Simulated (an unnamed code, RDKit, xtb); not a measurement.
**Isomers of C2H8O2Si2, a sample narrowed down**

A sample of isomers of C2H8O2Si2 is drawn. Aim: find which of them has the lowest free energy at 298.15 K, then its properties. The sample is small against all isomers, and the most stable one of this formula need not be in it.

Plan: many cheap relaxations first (GFN2-xTB), then density-functional screening, relaxation at B3LYP-D3(BJ)/def2-SVP, vibrations (at GFN2-xTB) and a final energy. The numbers are computed, not measured.

## Step 1: Drawing up candidates

Isomers were taken from a list of plausible structures; this is a sample, not all of them. That gives 11 candidates.

```
label                    SMILES     spin
 c010       C[Si@@H]1CO[SiH2]O1  singlet
 c097       O=C(O)C[SiH2][SiH3]  singlet
 c117       O=C([SiH3])OC[SiH3]  singlet
 c165        O[SiH](O)[SiH]1CC1  singlet
 c350         C=CO[SiH2]O[SiH3]  singlet
 c392         O=C[SiH2]OC[SiH3]  singlet
 c402       O[SiH2]O/C=C\[SiH3]  singlet
 c478       CC(=O)O[SiH2][SiH3]  singlet
 c829       O[Si@@H]1CC[SiH2]O1  singlet
 c891  O=C[C@@H]([SiH3])O[SiH3]  singlet
 c991   [SiH3]O[C@@H]1CO[SiH2]1  singlet
```

Candidates are built by distance geometry, with a force field where one applies, in up to four conformers (letters a to d).

## Step 2: Cheap relaxation of all starts

All 26 starts are relaxed the same way. One of them, c891b (taken from a list of plausible isomers, embedded by distance geometry and MMFF94), in full:

Input file start.xyz:

```xyz
14
c891b
C     -1.041575    -1.003359     0.405982
C     -0.763728    -0.225429    -0.881037
O     -0.553410    -0.707437     1.511128
O     -0.002314     0.931830    -0.679613
Si    -2.461464     0.148655    -1.665859
Si     1.675712     0.836625    -0.646241
H     -1.546084    -1.955315     0.270315
H     -0.263430    -0.910611    -1.582545
H     -3.171838    -1.206165    -1.897426
H     -2.282632     0.729246    -3.035542
H     -3.300015     1.008510    -0.812939
H      2.188725     0.908057    -2.029603
H      2.072188    -0.503314    -0.110440
H      2.253158     1.903590     0.148350
```

Started as:

```console
$ xtb start.xyz --gfn 2 --opt
```

Output (excerpt; [...] marks lines left out):

```text
* xtb version 6.7.1
[...]
          :  # basis functions                  44          :
[...]
          :  # electrons                        36          :
[...]
          :  Hamiltonian                  GFN2-xTB          :
[...]
          :  net charge                          0          :
          :  unpaired electrons                  0          :
[...]
   *** convergence criteria satisfied after 13 iterations ***
[...]
   *** GEOMETRY OPTIMIZATION CONVERGED AFTER 65 ITERATIONS ***
[...]
   *** convergence criteria satisfied after 3 iterations ***
[...]
         ::                     SUMMARY                     ::
         :::::::::::::::::::::::::::::::::::::::::::::::::::::
         :: total energy             -19.986436886909 Eh    ::
         :: gradient norm              0.000966727975 Eh/a0 ::
         :: HOMO-LUMO gap              3.195553156125 eV    ::
         ::.................................................::
         :: SCC energy               -20.162389549490 Eh    ::
         :: -> isotropic ES            0.067316756649 Eh    ::
         :: -> anisotropic ES          0.004045241536 Eh    ::
         :: -> anisotropic XC         -0.002211673108 Eh    ::
         :: -> dispersion             -0.010780872368 Eh    ::
         :: repulsion energy           0.175952662580 Eh    ::
         :: add. restraining           0.000000000000 Eh    ::
         :: total charge               0.000000000000 e     ::
         :::::::::::::::::::::::::::::::::::::::::::::::::::::
[...]
        18        2.0000           -0.3884975             -10.5716 (HOMO)
        19                         -0.2710631              -7.3760 (LUMO)
[...]
     #   Z          covCN         q      C6AA      α(0)
     1   6          2.796     0.179    24.152     8.051
     2   6          3.681     0.004    20.720     6.519
     3   8          0.880    -0.330    20.328     6.045
     4   8          1.637    -0.392    20.699     6.141
     5  14          3.676     0.469    98.073    18.975
     6  14          3.610     0.509    97.728    18.979
     7   1          0.923     0.014     2.825     2.628
     8   1          0.924     0.030     2.581     2.513
     9   1          0.918    -0.074     4.741     3.405
    10   1          0.920    -0.051     4.123     3.176
    11   1          0.920    -0.057     4.265     3.230
    12   1          0.919    -0.092     5.295     3.599
    13   1          0.919    -0.096     5.427     3.644
    14   1          0.918    -0.114     6.072     3.854
[...]
     #   Z sym  total        # sym  WBO       # sym  WBO       # sym  WBO
 ---------------------------------------------------------------------------
     1   6      3.933 --     3      1.825     2      1.097     7      0.934
     2   6      3.938 --     1      1.097     4      1.024     8      0.948
                             5      0.714
     3   8      2.155 --     1      1.825     6      0.112
     4   8      2.241 --     6      1.054     2      1.024
     5  14      3.540 --    11      0.903    10      0.898     9      0.896
                             2      0.714
     6  14      3.872 --     4      1.054    13      0.893    12      0.892
                            14      0.885     3      0.112
     7   1      0.999 --     1      0.934
     8   1      0.999 --     2      0.948
     9   1      0.994 --     5      0.896
    10   1      0.997 --     5      0.898
[...]
molecular dipole:
                 x           y           z       tot (Debye)
 q only:       -1.354       0.157      -0.523
   full:       -1.268      -0.371      -0.642       3.732
molecular quadrupole (traceless):
[...]
          | TOTAL ENERGY              -19.986436886909 Eh   |
          | GRADIENT NORM               0.000966727975 Eh/α |
          | HOMO-LUMO GAP               3.195553156125 eV   |
           -------------------------------------------------
[...]
```

## Step 3: Distinct minima at GFN2-xTB

26 of the 26 relaxations converged; 1 ended on a minimum already found. 25 distinct structures remain, the lowest 22 here:

```
label  start              SMILES after     spin  energy (kcal/mol)
c829a  drawn       O[Si@@H]1CC[SiH2]O1  singlet                0.0
c829b  drawn       O[Si@@H]1CC[SiH2]O1  singlet                0.4
c010a  drawn       C[Si@@H]1CO[SiH2]O1  singlet                1.4
c350c  drawn         C=CO[SiH2]O[SiH3]  singlet                3.2
c350d  drawn         C=CO[SiH2]O[SiH3]  singlet                3.4
c350a  drawn         C=CO[SiH2]O[SiH3]  singlet                3.4
c402b  drawn       O[SiH2]O/C=C\[SiH3]  singlet               40.7
c991a  drawn   [SiH3]O[C@@H]1CO[SiH2]1  singlet               42.3
c402a  drawn       O[SiH2]O/C=C\[SiH3]  singlet               42.7
c478a  drawn       CC(=O)O[SiH2][SiH3]  singlet               51.6
c478b  drawn       CC(=O)O[SiH2][SiH3]  singlet               53.7
c891b  drawn  O=C[C@@H]([SiH3])O[SiH3]  singlet               67.5
c165d  drawn        O[SiH](O)[SiH]1CC1  singlet               67.7
c165c  drawn        O[SiH](O)[SiH]1CC1  singlet               67.8
c165a  drawn        O[SiH](O)[SiH]1CC1  singlet               68.7
c891a  drawn  O=C[C@@H]([SiH3])O[SiH3]  singlet               70.7
c165b  drawn        O[SiH](O)[SiH]1CC1  singlet               70.9
c117a  drawn       O=C([SiH3])OC[SiH3]  singlet               88.2
c392d  drawn         O=C[SiH2]OC[SiH3]  singlet               88.7
c097a  drawn       O=C(O)C[SiH2][SiH3]  singlet               89.3
c392b  drawn         O=C[SiH2]OC[SiH3]  singlet               90.4
c392c  drawn         O=C[SiH2]OC[SiH3]  singlet               90.4
```

## Step 4: Single points on the low minima

A choice of the minima (the low ones first, few conformers of a pattern, up to a cap) and the lowest that fell apart get a single point at r2SCAN-D4/def2-SVP on the tight-binding geometry, and one at HF/STO-3G for comparison. The lowest singlets are also tried as triplets at the same geometry (label ending in t). Within 30 kcal/mol but not screened, among others: c350a. The first, c829a:

Input file input.yaml:

```yaml
crystal:
  periodic: [false, false, false]
  atoms:
    - {symbol: C, position_ang: [-0.610542, 1.142870, -1.312645]}
    - {symbol: C, position_ang: [0.621618, 0.310164, -1.702885]}
    - {symbol: O, position_ang: [-3.166555, 0.253365, -0.044251]}
    - {symbol: O, position_ang: [-1.053699, -1.340945, -0.373160]}
    - {symbol: Si, position_ang: [-1.548784, 0.173046, 0.031660]}
    - {symbol: Si, position_ang: [0.178207, -1.526255, -1.433828]}
    - {symbol: H, position_ang: [-3.652204, -0.426846, -0.504259]}
    - {symbol: H, position_ang: [-1.171101, 0.434920, 1.409455]}
    - {symbol: H, position_ang: [-1.256806, 1.259410, -2.186344]}
    - {symbol: H, position_ang: [-0.315738, 2.148805, -1.014939]}
    - {symbol: H, position_ang: [0.950723, 0.549640, -2.714228]}
    - {symbol: H, position_ang: [1.449601, 0.572877, -1.040940]}
    - {symbol: H, position_ang: [-0.383167, -2.187020, -2.610763]}
    - {symbol: H, position_ang: [1.210491, -2.297391, -0.752261]}
basis:
  gaussian: {orbitals: def2-SVP}
hamiltonian: {xc: r2scan, dispersion: d4}
scf: {lower_state_search: off}
```

Started as:

```console
$ dft run input.yaml --threads 4 --pin off --max-ram 7830MiB --events-out events.jsonl --progress --plain --runs-dir runs
```

Output (excerpt; [...] marks lines left out):

```text
Warning: RAYON_NUM_THREADS=4 ignored (pool sized by the plan → 4); use --threads N
Functional definition: r2SCAN
  name "r2SCAN"
[...]
1458 factors; their error is unknown
[...]
mean field -22042.70034209 eV, -810.0542964931 hartree, gradient 7.4e-6 eV, S^2 0.000000; 0 other end points of the search recorded, 0 dependent functions left out
reference -22042.70035370 eV, -810.0542969197 hartree; 32, 32 occupied and 100, 100 virtual orbitals, 1458 factors
Total energy: -22042.79188459 eV, -810.0576606178 hartree
Checks for a lower state left out: stability, starts, cluster_reference, orbital_swaps, neighbouring_geometries, increment
```

Wall time 1.8 s (4 threads of Arm Neoverse V1, shared host); peak memory 0.17 GiB.

Relative energies in kcal/mol, each column from its lowest structure that stays in one piece:

```
 label               SMILES     spin  GFN2-xTB  HF/STO-3G  r2SCAN-D4/def2-SVP
 c829b  O[Si@@H]1CC[SiH2]O1  singlet       0.4        1.9                 0.0
 c829a  O[Si@@H]1CC[SiH2]O1  singlet       0.0        2.2                 0.7
 c010a  C[Si@@H]1CO[SiH2]O1  singlet       1.4        0.0                13.7
 c350c    C=CO[SiH2]O[SiH3]  singlet       3.2       59.8                40.3
 c350d    C=CO[SiH2]O[SiH3]  singlet       3.4       60.1                41.2
c829bt  O[Si@@H]1CC[SiH2]O1  triplet         –          –               161.2
c010at  C[Si@@H]1CO[SiH2]O1  triplet         –          –               168.1
```

Measured from c829b, GFN2-xTB misplaces c350d by 38 kcal/mol against r2SCAN-D4/def2-SVP, so minima dropped on its energies alone could hide the lowest isomer.

## Step 5: Third filter: density-functional geometries

3 candidates are relaxed at B3LYP-D3(BJ)/def2-SVP (chosen among the lowest in one piece, one conformer a pattern). The first, c829b:

Input file input.yaml:

```yaml
crystal:
  periodic: [false, false, false]
  atoms:
    - {symbol: C, position_ang: [-0.757185, -0.016469, -2.055777]}
    - {symbol: C, position_ang: [-0.998041, -1.282423, -1.212960]}
    - {symbol: O, position_ang: [-1.462924, 2.295397, -0.461492]}
    - {symbol: O, position_ang: [0.300690, 0.459358, 0.396696]}
    - {symbol: Si, position_ang: [-0.199618, 1.367277, -0.877955]}
    - {symbol: Si, position_ang: [0.095949, -1.162499, 0.346195]}
    - {symbol: H, position_ang: [-1.489704, 2.697100, 0.403423]}
    - {symbol: H, position_ang: [0.960622, 2.154760, -1.266152]}
    - {symbol: H, position_ang: [-1.641419, 0.234858, -2.640078]}
    - {symbol: H, position_ang: [0.042361, -0.209927, -2.772284]}
    - {symbol: H, position_ang: [-0.831791, -2.179925, -1.808579]}
    - {symbol: H, position_ang: [-2.045557, -1.308310, -0.905937]}
    - {symbol: H, position_ang: [1.418763, -1.761843, 0.190245]}
    - {symbol: H, position_ang: [-0.579622, -1.522162, 1.588282]}
basis:
  gaussian:
    orbitals: def2-SVP
hamiltonian:
  xc: {name: B3LYP}
  dispersion: d3bj
scf:
  lower_state_search: off
relax:
  f_tol: 0.006
```

Started as:

```console
$ dft run input.yaml --threads 4 --pin off --max-ram 7830MiB --events-out events.jsonl --progress --plain --runs-dir runs
```

Output (excerpt; [...] marks lines left out):

```text
Warning: RAYON_NUM_THREADS=4 ignored (pool sized by the plan → 4); use --threads N
[...]
Functional definition: B3LYP
  name "B3LYP"
[...]
1384 factors; integrals over basis functions are off by at most 4.6e-4 eV
[...]
mean field -22048.52350212 eV, -810.2682936768 hartree, gradient 1.5e-6 eV, S^2 0.000000; 0 other end points of the search recorded, 0 dependent functions left out
[...]
reference -22048.52378557 eV, -810.2683040936 hartree; 32, 32 occupied and 100, 100 virtual orbitals, 1384 factors
relax step   1: F+E_penalty+E_count = -22049.17855498 eV  Δ(F+E_penalty+E_count) = +0.000e0 eV  max|allowed force component| = 1.105e0 eV/Å  Δτ_max = 0.0000 Å  (15 SCF iters, accepted)
[...]
relax step   4: F+E_penalty+E_count = -22049.39132089 eV  Δ(F+E_penalty+E_count) = -3.777e-3 eV  max|allowed force component| = 4.441e-1 eV/Å  Δτ_max = 0.0769 Å  (18 SCF iters, accepted)
[...]
Atom 5 at     0.118564    -1.202337     0.335851 Å, force    -0.000096     0.000363    -0.000259 eV/Å
Atom 6 at    -1.497690     2.900484     0.231377 Å, force     0.000115    -0.000564    -0.000626 eV/Å
Atom 7 at     0.822461     2.319899    -1.307178 Å, force     0.000561    -0.000572     0.000174 eV/Å
Atom 8 at    -1.538115     0.265658    -2.709096 Å, force     0.000317    -0.000020     0.000012 eV/Å
Atom 9 at     0.166855    -0.213027    -2.700866 Å, force    -0.000114    -0.000065    -0.000232 eV/Å
Atom 10 at    -0.944277    -2.201571    -1.760346 Å, force    -0.000016    -0.000214     0.000028 eV/Å
Atom 11 at    -2.065546    -1.206888    -0.820641 Å, force     0.000138     0.000142     0.000190 eV/Å
Atom 12 at     1.404840    -1.931534     0.137390 Å, force     0.000060     0.000398    -0.000133 eV/Å
Atom 13 at    -0.521786    -1.688991     1.589084 Å, force     0.000197    -0.000262     0.000101 eV/Å
Dipole moment:    -0.071074     0.029991    -0.108702 e Å
Checks for a lower state left out: stability, starts, cluster_reference, orbital_swaps, neighbouring_geometries, increment
```

Wall time 22 s (4 threads of Arm Neoverse V1, shared host); peak memory 0.3 GiB.

Energy change by step (eV): 0.0000, -0.1695, -0.2090, -0.2128, -0.2240, -0.2266, -0.2260, -0.2290, -0.2295, -0.2296, -0.2295, -0.2296.

After the run. Bond lengths: C1–C2 1.557 Å, C1–Si5 1.885 Å, O3–Si5 1.664 Å, O4–Si5 1.680 Å, C2–Si6 1.904 Å, O4–Si6 1.686 Å, O3–H7 0.965 Å, Si5–H8 1.486 Å, C1–H9 1.102 Å, C1–H10 1.105 Å, C2–H11 1.102 Å, C2–H12 1.104 Å, Si6–H13 1.492 Å, Si6–H14 1.489 Å. Some angles: C1–C2–Si6 106.9°, C2–C1–Si5 106.7°, C1–Si5–O3 108.5°, C1–Si5–O4 100.5°, O3–Si5–O4 111.8°, Si5–O4–Si6 115.4°, C2–Si6–O4 100.0°, C1–C2–H11 112.2°, C1–C2–H12 109.6°, Si6–C2–H11 113.7°.

## Step 6: After refinement

```
label     spin  r2SCAN-D4/def2-SVP (kcal/mol)  B3LYP-D3(BJ)/def2-SVP, relaxed (kcal/mol)  time
c829b  singlet                            0.0                                        0.0  22 s
c010a  singlet                           13.7                                       12.1  20 s
c350c  singlet                           40.3                                       33.6  92 s
```

c829b: Bond lengths: C1–C2 1.557 Å, C1–Si5 1.885 Å, O3–Si5 1.664 Å, O4–Si5 1.680 Å, C2–Si6 1.904 Å, O4–Si6 1.686 Å, O3–H7 0.965 Å, Si5–H8 1.486 Å, C1–H9 1.102 Å, C1–H10 1.105 Å, C2–H11 1.102 Å, C2–H12 1.104 Å, Si6–H13 1.492 Å, Si6–H14 1.489 Å. Some angles: C1–C2–Si6 106.9°, C2–C1–Si5 106.7°, C1–Si5–O3 108.5°, C1–Si5–O4 100.5°, O3–Si5–O4 111.8°, Si5–O4–Si6 115.4°, C2–Si6–O4 100.0°, C1–C2–H11 112.2°, C1–C2–H12 109.6°, Si6–C2–H11 113.7°.

c010a: Bond lengths: C2–O3 1.436 Å, C1–Si5 1.869 Å, C2–Si5 1.930 Å, O4–Si5 1.687 Å, O3–Si6 1.674 Å, O4–Si6 1.674 Å, C1–H7 1.103 Å, C1–H8 1.102 Å, C1–H9 1.102 Å, Si5–H10 1.490 Å, C2–H11 1.105 Å, C2–H12 1.105 Å, Si6–H13 1.486 Å, Si6–H14 1.485 Å. Some angles: C2–O3–Si6 118.0°, O3–C2–Si5 107.5°, C1–Si5–C2 113.9°, C1–Si5–O4 111.3°, C2–Si5–O4 97.5°, Si5–O4–Si6 114.8°, O3–Si6–O4 101.9°, O3–C2–H11 109.4°, O3–C2–H12 108.9°, Si5–C2–H11 112.3°.

c350c: Bond lengths: C1–C2 1.334 Å, C2–O3 1.361 Å, O3–Si5 1.673 Å, O4–Si5 1.650 Å, O4–Si6 1.666 Å, C1–H7 1.091 Å, C1–H8 1.092 Å, C2–H9 1.099 Å, Si5–H10 1.480 Å, Si5–H11 1.485 Å, Si6–H12 1.489 Å, Si6–H13 1.491 Å, Si6–H14 1.487 Å. Some angles: C1–C2–O3 122.9°, C2–O3–Si5 126.8°, O3–Si5–O4 110.7°, Si5–O4–Si6 145.4°, C1–C2–H9 121.6°, O3–C2–H9 115.5°, C2–C1–H7 119.8°, C2–C1–H8 121.0°, O3–Si5–H10 105.0°, O3–Si5–H11 109.4°.

## Step 7: Harmonic analysis of the finalists

The lowest few in one piece go on as finalists. In this search the thermal terms come from GFN2-xTB at its own nearest minimum. The first, c829b:

Input file start.xyz:

```xyz
14
c829b
C     -0.701468    -0.011816    -2.048456
C     -1.025370    -1.265631    -1.184365
O     -1.595848     2.181975    -0.404603
O      0.408429     0.457015     0.417037
Si    -0.218526     1.361956    -0.851560
Si     0.118564    -1.202337     0.335851
H     -1.497690     2.900484     0.231377
H      0.822461     2.319899    -1.307178
H     -1.538115     0.265658    -2.709096
H      0.166855    -0.213027    -2.700866
H     -0.944277    -2.201571    -1.760346
H     -2.065546    -1.206888    -0.820641
H      1.404840    -1.931534     0.137390
H     -0.521786    -1.688991     1.589084
```

Started as:

```console
$ xtb start.xyz --gfn 2 --ohess tight
```

Output (excerpt; [...] marks lines left out):

```text
* xtb version 6.7.1
[...]
          :  # basis functions                  44          :
[...]
          :  # electrons                        36          :
[...]
          :  Hamiltonian                  GFN2-xTB          :
[...]
          :  net charge                          0          :
          :  unpaired electrons                  0          :
[...]
   *** convergence criteria satisfied after 13 iterations ***
[...]
   *** GEOMETRY OPTIMIZATION CONVERGED AFTER 19 ITERATIONS ***
[...]
   *** convergence criteria satisfied after 3 iterations ***
[...]
         ::                     SUMMARY                     ::
         :::::::::::::::::::::::::::::::::::::::::::::::::::::
         :: total energy             -20.093439992648 Eh    ::
         :: gradient norm              0.000167468795 Eh/a0 ::
         :: HOMO-LUMO gap              5.387836159655 eV    ::
         ::.................................................::
         :: SCC energy               -20.280759359628 Eh    ::
         :: -> isotropic ES            0.080586384995 Eh    ::
         :: -> anisotropic ES          0.001742336458 Eh    ::
         :: -> anisotropic XC         -0.000274576527 Eh    ::
         :: -> dispersion             -0.010267658230 Eh    ::
         :: repulsion energy           0.187319366980 Eh    ::
         :: add. restraining           0.000000000000 Eh    ::
         :: total charge               0.000000000000 e     ::
         :::::::::::::::::::::::::::::::::::::::::::::::::::::
[...]
        18        2.0000           -0.3794843             -10.3263 (HOMO)
        19                         -0.1814850              -4.9385 (LUMO)
[...]
molecular dipole:
                 x           y           z       tot (Debye)
 q only:        0.062       0.072       0.226
   full:       -0.107       0.013       0.098       0.370
molecular quadrupole (traceless):
[...]
          | TOTAL ENERGY              -20.093439992655 Eh   |
          | TOTAL ENTHALPY            -19.986167230302 Eh   |
          | TOTAL FREE ENERGY         -20.027807049052 Eh   |
          | GRADIENT NORM               0.000167493802 Eh/α |
[...]
```

## Step 8: Zero-point energy and free-energy terms

As xtb prints them, at 298.15 K, with its own treatment of low modes:

```
label               SMILES     spin  lowest mode (cm⁻¹)  zero-point (kcal/mol)  G − E (kcal/mol)
c829b  O[Si@@H]1CC[SiH2]O1  singlet                  77                   61.6              41.2
c010a  C[Si@@H]1CO[SiH2]O1  singlet                  79                   61.5              40.9
c350c    C=CO[SiH2]O[SiH3]  singlet                  47                   56.9              34.4
```

[end of part 1 of 2]
